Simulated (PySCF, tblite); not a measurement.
# C₄H₇BF₃P: geometry, infrared bands and NMR shifts

Aim: predict the infrared bands and NMR shifts of C₄H₇BF₃P (`CCC1=C[P@H+]1[B-](F)(F)F`).

Computed with tblite 0.8.0 and PySCF 2.14.0, with density-fitted response routines of our own, on a single molecule in the gas phase. Atoms count from 0, in the outputs and in this text.

## (1) The molecule as given

16 atoms, charge 0, multiplicity 1; geometry from: force field or distance geometry start.

Bonds of the start (Å): C0–C1 1.54, C1–C2 1.50, C2–C3 1.47, C3–P4 1.69, P4–B5 1.89, B5–F6 1.45, B5–F7 1.46, B5–F8 1.46, P4–C2 1.68, C0–H9 1.11, C0–H10 1.12, C0–H11 1.11, C1–H12 1.10, C1–H13 1.10, C3–H14 1.08, P4–H15 1.40.

## (2) Geometry optimisation with GFN2-xTB

What the job is given:

```
{"job": {"kind": "relax", "xc": "GFN2-xTB", "basis": "xTB"}, "charge": 0, "multiplicity": 1}
C     -1.455600    -0.115600     1.473900
C     -1.632000     0.661200     0.160800
C     -0.331200     0.677100    -0.581900
C      0.766700     1.482900    -1.143700
P      0.865600    -0.193000    -1.373700
B      1.972600    -1.122800    -0.162400
F      1.335000    -2.364900     0.220200
F      2.206500    -0.303800     1.029400
F      3.258500    -1.415400    -0.792000
H     -0.690900     0.363300     2.113800
H     -2.429200    -0.114100     2.027400
H     -1.177000    -1.168100     1.269500
H     -2.411200     0.173000    -0.444400
H     -1.935100     1.698700     0.386800
H      1.213200     2.460400    -1.275900
H      0.436500    -0.710100    -2.604800
```

On the command line:

```bash
> OMP_NUM_THREADS=1 python probes_run.py task.json out
```

The driver reads the jobs from task.json and runs them one after another.

Output:

```text
step      E/eV     max force
  0    -818.69452    4.872
  1    -819.67902    2.576
  2    -819.91838    3.882
  3    -820.02969    1.517
  4    -820.07520    0.602
  5    -820.13872    0.659
  6    -820.18068    0.822
  7    -820.22677    0.634
  8    -820.25952    0.420
  9    -820.28702    0.387
 10    -820.30409    0.330
 11    -820.31642    0.240
 12    -820.32550    0.210
 13    -820.33148    0.206
 14    -820.33601    0.180
 15    -820.34008    0.165
 16    -820.34328    0.119
 17    -820.34496    0.075
 18    -820.34567    0.059
 19    -820.34614    0.055
 20    -820.34659    0.044
 21    -820.34699    0.044
 22    -820.34733    0.057
 23    -820.34764    0.053
 24    -820.34796    0.053
 25    -820.34829    0.055
 26    -820.34863    0.049
 27    -820.34899    0.053
 28    -820.34933    0.045
 29    -820.34961    0.039
 30    -820.34985    0.037
 31    -820.35011    0.038
 32    -820.35043    0.046
 33    -820.35076    0.044
 34    -820.35104    0.043
 35    -820.35127    0.042
 36    -820.35153    0.047
 37    -820.35184    0.047
 38    -820.35211    0.048
 39    -820.35228    0.036
 40    -820.35238    0.023
 41    -820.35246    0.025
 42    -820.35254    0.021
 43    -820.35261    0.025
 44    -820.35268    0.028
 45    -820.35277    0.026
 46    -820.35289    0.031
 47    -820.35305    0.033
 48    -820.35321    0.033
 49    -820.35335    0.035
 50    -820.35348    0.037
 51    -820.35364    0.034
 52    -820.35383    0.038
 53    -820.35405    0.044
 54    -820.35426    0.058
 55    -820.35448    0.061
 56    -820.35470    0.048
 57    -820.35490    0.038
 58    -820.35505    0.032
 59    -820.35515    0.026
 60    -820.35524    0.028
 61    -820.35535    0.035
 62    -820.35550    0.050
 63    -820.35570    0.053
 64    -820.35590    0.038
 65    -820.35608    0.032
 66    -820.35625    0.035
 67    -820.35644    0.041
 68    -820.35662    0.033
 69    -820.35676    0.023
 70    -820.35685    0.023
 71    -820.35695    0.031
 72    -820.35709    0.035
 73    -820.35725    0.031
 74    -820.35739    0.030
 75    -820.35749    0.027
 76    -820.35758    0.034
 77    -820.35768    0.036
 78    -820.35779    0.025
 79    -820.35786    0.024
 80    -820.35791    0.019
 81    -820.35796    0.026
 82    -820.35804    0.030
 83    -820.35814    0.027
 84    -820.35823    0.022
 85    -820.35831    0.025
 86    -820.35839    0.037
 87    -820.35851    0.046
 88    -820.35866    0.042
 89    -820.35879    0.029
 90    -820.35886    0.028
 91    -820.35891    0.025
 92    -820.35897    0.024
 93    -820.35905    0.019
 94    -820.35913    0.012
 95    -820.35916    0.011
 96    -820.35917    0.010
 97    -820.35918    0.008
```

Step by step: (not every step is listed)

```tsv
step	energy from step 0 (eV)	largest force (eV/Å)
0	0.0000	4.8717
1	-0.9845	2.5763
2	-1.2239	3.8823
3	-1.3352	1.5174
4	-1.3807	0.6016
5	-1.4442	0.6590
6	-1.4862	0.8218
7	-1.5322	0.6335
8	-1.5650	0.4196
16	-1.6488	0.1192
24	-1.6534	0.0528
32	-1.6559	0.0465
40	-1.6579	0.0234
48	-1.6587	0.0332
56	-1.6602	0.0482
64	-1.6614	0.0382
72	-1.6626	0.0348
80	-1.6634	0.0191
88	-1.6641	0.0417
92	-1.6644	0.0243
93	-1.6645	0.0191
94	-1.6646	0.0119
95	-1.6646	0.0114
96	-1.6646	0.0105
97	-1.6647	0.0082
```

Distances of close pairs at the start and the end, largest changes first:

```tsv
bond	before (Å)	after (Å)	change (Å)
P4–B5	1.886	2.311	+0.425
C2–C3	1.473	1.311	-0.162
C2–P4	1.678	1.831	+0.153
B5–F8	1.461	1.325	-0.136
B5–F7	1.465	1.335	-0.130
C3–P4	1.694	1.821	+0.127
B5–F6	1.448	1.330	-0.118
C0–H10	1.120	1.087	-0.033
```

The next job starts from the end point, and lists it.

## (3) Harmonic vibrations with GFN2-xTB

What the job is given:

```
{"job": {"kind": "ir", "xc": "GFN2-xTB", "basis": "xTB"}, "charge": 0, "multiplicity": 1}
C     -1.342586    -0.206592     1.356753
C     -1.576336     0.754270     0.191226
C     -0.383530     0.819032    -0.661783
C      0.555519     1.528462    -1.240455
P      0.854330    -0.251769    -1.482292
B      2.107126    -1.292817     0.156916
F      1.334640    -2.326538     0.479408
F      2.079786    -0.249347     0.989104
F      3.265624    -1.568501    -0.424678
H     -0.515788     0.140416     1.971088
H     -2.235560    -0.275202     1.972018
H     -1.093837    -1.198406     0.984926
H     -2.419918     0.399094    -0.408365
H     -1.811817     1.756727     0.558721
H      0.953810     2.500878    -1.421131
H      0.220938    -0.520764    -2.718519
```

Output:

```text
mode    cm-1     km/mol
  1      32.4      0.10
  2      34.9      0.06
  3      50.6      0.27
  4      82.1      2.17
  5     141.0      0.97
  6     166.0     48.13
  7     185.2      3.39
  8     196.9      4.35
  9     205.7     17.91
 10     299.4      1.86
 11     396.1     20.57
 12     400.5     18.02
 13     460.4    375.40
 14     469.4    184.91
 15     590.6      0.52
 16     613.2      4.26
 17     668.4     21.91
 18     750.6     11.00
 19     789.5    192.35
 20     818.3     11.17
 21     872.6      4.09
 22     898.1     12.60
 23     936.3     24.66
 24    1059.4      0.17
 25    1075.4      7.00
 26    1100.4     10.90
 27    1214.0    369.87
 28    1219.2      8.05
 29    1245.0    417.73
 30    1291.5      2.29
 31    1411.4      4.34
 32    1447.1      1.29
 33    1486.5      6.01
 34    1496.4      4.55
 35    1777.2     22.12
 36    2112.4    277.93
 37    2946.8     15.67
 38    2963.2     23.91
 39    3040.1     17.86
 40    3049.3     29.86
 41    3055.2     11.44
 42    3173.3      2.61
```

The strongest bands and the atoms that carry them (share of the mass-weighted mode):

```tsv
cm⁻¹	km/mol	atoms
166	48.1	F8 31 %, P4 31 %, B5 13 %
460	375.4	B5 42 %, C2 12 %
469	184.9	C2 24 %, B5 21 %
790	192.3	F6 28 %, F7 28 %, F8 26 %
1214	369.9	B5 71 %, F7 14 %, F6 10 %
1245	417.7	B5 73 %, F8 18 %
2112	277.9	H15 96 %
3049	29.9	H10 93 %
```

## (4) NMR shieldings: PBE0/pcSseg-1

The job, as its differences from that of step 3:

```diff
@@ -1,2 +1,2 @@
-{"job": {"kind": "ir", "xc": "GFN2-xTB", "basis": "xTB"}, "charge": 0, "multiplicity": 1}
+{"job": {"kind": "nmr", "xc": "PBE0", "basis": "pcSseg-1"}, "charge": 0, "multiplicity": 1}
 C     -1.342586    -0.206592     1.356753
```

With the program's defaults for keys left out, this is: GIAO PBE0/pcSseg-1 NMR shielding, non-relativistic, gas phase.

Output:

```text
coarse grid: 14656 points
cycle   1  E = -821.6130460342  dE =  1.164e+00  |g| = 8.063e-01  |ddm| = 3.644e+00
cycle   2  E = -821.5365758665  dE =  7.647e-02  |g| = 1.100e+00  |ddm| = 1.130e+00
cycle   3  E = -821.7217441047  dE = -1.852e-01  |g| = 5.268e-02  |ddm| = 6.441e-01
cycle   4  E = -821.7221121754  dE = -3.681e-04  |g| = 3.895e-02  |ddm| = 1.041e-01
cycle   5  E = -821.7224577819  dE = -3.456e-04  |g| = 9.500e-03  |ddm| = 4.389e-02
cycle   6  E = -821.7224749579  dE = -1.718e-05  |g| = 4.649e-03  |ddm| = 1.304e-02
cycle   7  E = -821.7224799767  dE = -5.019e-06  |g| = 1.068e-03  |ddm| = 4.956e-03
final grid: 140384 points
cycle   8  E = -821.7874786424  dE = -6.947e-05  |g| = 8.169e-03  |ddm| = 2.994e-02
cycle   9  E = -821.7874630294  dE =  1.561e-05  |g| = 1.121e-02  |ddm| = 1.729e-02
cycle  10  E = -821.7874939253  dE = -3.090e-05  |g| = 1.805e-03  |ddm| = 1.172e-02
cycle  11  E = -821.7874946986  dE = -7.734e-07  |g| = 3.693e-04  |ddm| = 1.808e-03
cycle  12  E = -821.7874947266  dE = -2.799e-08  |g| = 1.613e-04  |ddm| = 5.664e-04
cycle  13  E = -821.7874947335  dE = -6.813e-09  |g| = 3.096e-05  |ddm| = 2.259e-04
cycle  14  E = -821.7874947337  dE = -2.112e-10  |g| = 6.901e-06  |ddm| = 3.444e-05
converged SCF energy = -821.7874947337

GIAO shielding tensors (ppm)
atom      isotropic    diamagn.    paramagn.     s11        s22        s33       span
  0 C      173.071     248.831     -75.760    164.976    170.594    183.643     18.668
  1 C      161.385     247.374     -85.989    143.891    169.375    170.889     26.998
  2 C       46.826     265.202    -218.376   -101.064     80.680    160.862    261.926
  3 C       80.542     259.928    -179.386    -56.130    122.981    174.774    230.903
  4 P      584.940     968.774    -383.834    349.933    411.160    993.727    643.794
  5 B       97.158     188.458     -91.300     86.822     98.872    105.781     18.958
  6 F      294.926     469.038    -174.112    206.343    310.752    367.684    161.341
  7 F      293.979     471.949    -177.970    232.052    290.557    359.328    127.276
  8 F      298.123     463.612    -165.489    208.005    319.520    366.846    158.841
  9 H       30.424      31.020      -0.596     26.558     29.154     35.559      9.001
 10 H       30.329      28.783       1.545     25.569     27.585     37.832     12.263
 11 H       29.759      31.483      -1.724     25.236     28.789     35.252     10.016
 12 H       29.088      29.450      -0.361     24.801     26.638     35.826     11.024
 13 H       28.521      29.399      -0.878     23.356     27.732     34.476     11.120
 14 H       24.609      33.744      -9.135     21.391     23.815     28.621      7.231
 15 H       28.983      30.421      -1.438     21.011     24.079     41.861     20.851
```

Wall time 30 s (1 thread of Arm Neoverse V1, shared host); peak memory 0.79 GiB.

The references, computed at this level on geometries of the same kind, shield at (ppm): ¹H TMS 31.72, ¹³C TMS 186.9, ¹⁹F CFCl3 170.9, ³¹P H3PO4 318.4, ¹¹B BF3·OEt2 100.1. Their shielding less the atom's gives the shift. The references are single molecules in the gas phase. Atoms listed in one row are averaged.

```tsv
atoms	environment	σ (ppm)	δ (ppm)	δ scaled to CDCl3
C2	fully substituted alkene carbon	46.8	140.1	134.8
C3	alkene CH	80.5	106.4	101.9
C1	allylic sp3 CH2	161.4	25.5	23.0
C0	methyl carbon	173.1	13.9	11.6
H14	hydrogen on an alkene CH	24.61	7.11	6.81
H13	hydrogen on an allylic sp3 CH2	28.52	3.20	3.12
H15	hydrogen on a phosphorus bonded to 2 C, B, in a 3-membered ring	28.98	2.73	–
H12	hydrogen on an allylic sp3 CH2	29.09	2.63	2.58
H9, H10, H11	hydrogen on a methyl carbon	30.17	1.55	1.56
P4	phosphorus bonded to 2 C, B, H, in a 3-membered ring	584.9	-266.6	–
B5	boron bonded to 3 F, P	97.2	2.9	–
F6, F7, F8	fluorine bonded to B	295.7	-124.7	–
```

The scaled column applies a straight-line fit of computed shieldings to shifts measured in CDCl3, and one for carbons that bear F (root-mean-square error 0.16 ppm for H, 1.9 ppm for C).

The run also stored atomic charges by several schemes (e):

```tsv
atoms	Mulliken	IAO	Hirshfeld	ESP fit
C0	-0.30	-0.41	-0.11	-0.16
C1	-0.17	-0.27	-0.05	0.06
C2	-0.17	-0.08	0.00	0.02
C3	-0.23	-0.31	-0.07	-0.35
P4	0.09	0.46	0.19	0.12
B5	0.89	0.74	0.25	0.72
F6, F7, F8	-0.33	-0.36	-0.17	-0.32
```

Mayer bond orders: C0–C1 1.05, C1–C2 1.01, C2–C3 1.66, C3–P4 0.94, P4–B5 0.22, B5–F6 1.02, B5–F7 1.00, B5–F8 1.06, P4–C2 0.90.

Ring of atoms C2, C3, P4: NICS(0) -28.2, NICS(1) -9.2, NICS(1)zz -18.9 ppm.

In rings of three or four atoms NICS is ruled by the nearby σ bonds, so it says little on aromaticity.

## (5) Summary of results

| quantity | value |
| --- | --- |
| strongest single infrared mode (GFN2-xTB) | 1245 cm⁻¹, 418 km/mol |
| zero-point energy (GFN2-xTB) | 66.1 kcal/mol |
| ¹³C shifts against TMS (PBE0/pcSseg-1) | 140.1, 106.4, 25.5, 13.9 ppm |
| ¹H shifts against TMS (PBE0/pcSseg-1) | 7.11, 3.20, 2.73, 2.63, 1.55 ppm |
| ³¹P shifts against H3PO4 (PBE0/pcSseg-1) | -266.6 ppm |
| ¹¹B shifts against BF3·OEt2 (PBE0/pcSseg-1) | 2.9 ppm |
| ¹⁹F shifts against CFCl3 (PBE0/pcSseg-1) | -124.7 ppm |

Relaxing lowered the energy by 1.665 eV in 97 steps; the bonded pair that moved most is P4–B5, from 1.886 to 2.311 Å. All 42 modes are real, so the xTB geometry is a minimum. The strongest single mode, at 1245 cm⁻¹, moves mainly B5. GFN2-xTB is a fitted tight-binding method: band positions and strengths are rough. Its intensities can rank the bands wrongly. H14 (hydrogen on an alkene CH) lies farthest downfield among hydrogen, at 7.11 ppm; olefinic region. At PBE0/pcSseg-1: Shielding is most anisotropic at P4 (span 644 ppm, paramagnetic term -384 ppm).
